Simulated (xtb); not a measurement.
# C5H12 (SMILES CCCCC) at GFN2-xTB

Aim: the electronic atomisation energy of C5H12 at GFN2-xTB, from 3 runs. 

Program for the calculation: xtb 6.7.1.

**1. The molecule**

C5H12 has 17 atoms, charge 0, and is taken as a singlet. As SMILES, `CCCCC`. The shape is that of a GFN2-xTB optimisation. This is one conformer, not always the lowest.

Bond lengths: C1–C2 1.525 Å, C2–C3 1.536 Å, C3–C4 1.530 Å, C4–C5 1.524 Å, C1–H6 1.086 Å, C1–H7 1.088 Å, C1–H8 1.088 Å, C2–H9 1.092 Å, C2–H10 1.092 Å, C3–H11 1.092 Å, C3–H12 1.093 Å, C4–H13 1.093 Å, C4–H14 1.093 Å, C5–H15 1.088 Å, C5–H16 1.088 Å, C5–H17 1.087 Å. Some angles: C1–C2–C3 113.3°, C2–C3–C4 114.2°, C3–C4–C5 113.8°, C1–C2–H9 109.5°, C1–C2–H10 108.1°, C3–C2–H9 109.4°, C3–C2–H10 109.2°, C2–C1–H6 111.3°, C2–C1–H7 110.3°, C2–C1–H8 110.3°.

**2. Energy and forces at GFN2-xTB**

mol.xyz reads:

```xyz
17

C      0.43440000     1.48512000    -1.22403000
C      1.19710000     0.45252000    -0.40011000
C      0.50240000    -0.91654000    -0.35024000
C     -0.30098000    -1.16702000     0.92707000
C     -1.49896000    -0.23927000     1.09329000
H     -0.56601000     1.64280000    -0.83117000
H      0.95985000     2.43822000    -1.21536000
H      0.34703000     1.15437000    -2.25707000
H      1.33480000     0.82698000     0.61617000
H      2.19094000     0.33575000    -0.83805000
H     -0.15741000    -1.01782000    -1.21417000
H      1.25745000    -1.70271000    -0.42482000
H      0.35943000    -1.06073000     1.79126000
H     -0.65640000    -2.20078000     0.91226000
H     -2.08304000    -0.53220000     1.96362000
H     -2.14275000    -0.28818000     0.21754000
H     -1.17784000     0.78948000     1.23382000
```

The run is started by

```bash
$ xtb mol.xyz --json --grad > out.txt
```

What it wrote:

```text
* xtb version 6.7.1
[...]
          :  # basis functions                  32          :
[...]
          :  # electrons                        32          :
[...]
          :  Hamiltonian                  GFN2-xTB          :
[...]
          :  net charge                          0          :
          :  unpaired electrons                  0          :
[...]
   *** convergence criteria satisfied after 9 iterations ***
[...]
         ::                     SUMMARY                     ::
         :::::::::::::::::::::::::::::::::::::::::::::::::::::
         :: total energy             -16.825586059908 Eh    ::
         :: gradient norm              0.000767851786 Eh/a0 ::
         :: HOMO-LUMO gap             13.560644496212 eV    ::
         ::.................................................::
         :: SCC energy               -17.082268175823 Eh    ::
         :: -> isotropic ES            0.003425684620 Eh    ::
         :: -> anisotropic ES          0.005872924774 Eh    ::
         :: -> anisotropic XC          0.010824074879 Eh    ::
         :: -> dispersion             -0.008914497295 Eh    ::
         :: repulsion energy           0.256682115915 Eh    ::
         :: add. restraining           0.000000000000 Eh    ::
         :: total charge               0.000000000000 e     ::
         :::::::::::::::::::::::::::::::::::::::::::::::::::::
[...]
        16        2.0000           -0.4139685             -11.2647 (HOMO)
        17                          0.0843760               2.2960 (LUMO)
[...]
     #   Z          covCN         q      C6AA      α(0)
     1   6 C        3.751    -0.102    22.504     6.765
     2   6 C        3.799    -0.053    21.521     6.605
     3   6 C        3.800    -0.060    21.654     6.625
     4   6 C        3.799    -0.051    21.496     6.601
     5   6 C        3.751    -0.100    22.473     6.761
     6   1 H        0.925     0.038     2.473     2.459
     7   1 H        0.925     0.029     2.607     2.525
     8   1 H        0.925     0.030     2.582     2.513
     9   1 H        0.924     0.032     2.557     2.501
    10   1 H        0.924     0.025     2.654     2.548
    11   1 H        0.924     0.035     2.517     2.481
    12   1 H        0.924     0.025     2.658     2.550
    13   1 H        0.924     0.027     2.623     2.533
    14   1 H        0.924     0.026     2.649     2.545
[...]
          | TOTAL ENERGY              -16.825586059908 Eh   |
          | GRADIENT NORM               0.000767851786 Eh/α |
          | HOMO-LUMO GAP              13.560644496212 eV   |
           -------------------------------------------------
[...]
```

Standard error:

```text
normal termination of xtb
```

Wall time 0.03 s (1 thread of AMD EPYC 9R45 (Zen 5), shared host).

**3. The C atom: the energy at GFN2-xTB**

xcontrol reads:

```
$chrg 0
$spin 2
$end
```

coord reads:

```
$coord angs
     0.0000000     0.0000000     0.0000000  C
$end
```

Run the same way, it converges to -1.79330 Eh (log not shown).

**4. The H atom: the energy at GFN2-xTB**

input.inp reads:

```
$chrg 0
$spin 1
$end
```

mol.xyz reads:

```xyz
1

H      0.00000000     0.00000000     0.00000000
```

Run the same way, it converges to -0.39348 Eh (log not shown).

**5. Summary of results**

Level: GFN2-xTB.

```
                                quantity          value
                  molecule: total energy   -16.82559 Eh
                 molecule: dipole moment         0.05 D
                   molecule: HOMO energy      -11.26 eV
                   molecule: LUMO energy        2.30 eV
                 molecule: HOMO–LUMO gap       13.56 eV
             molecule: dispersion energy  -23.41 kJ/mol
      molecule: largest force on an atom     0.021 eV/Å
molecule: mean polarisability (D4 model)     63.5 bohr³
                    C atom: total energy    -1.79330 Eh
                   C atom: dipole moment         0.00 D
     C atom: HOMO energy (partly filled)      -12.88 eV
                     C atom: LUMO energy      -12.88 eV
  C atom: mean polarisability (D4 model)     12.3 bohr³
                    H atom: total energy    -0.39348 Eh
                   H atom: dipole moment         0.00 D
     H atom: HOMO energy (partly filled)      -10.71 eV
  H atom: mean polarisability (D4 model)      5.0 bohr³
           electronic atomisation energy      85.371 eV
```

The method runs without spin polarisation, so open shells lack the exchange term that lowers high spin: such energies come out too high. Taking the molecule apart into free atoms costs 85.37 eV (8237 kJ/mol), before zero-point energy and without spin-orbit coupling. Tight-binding and semi-empirical models aren't fitted to free atoms, so this value can be far from the true one.
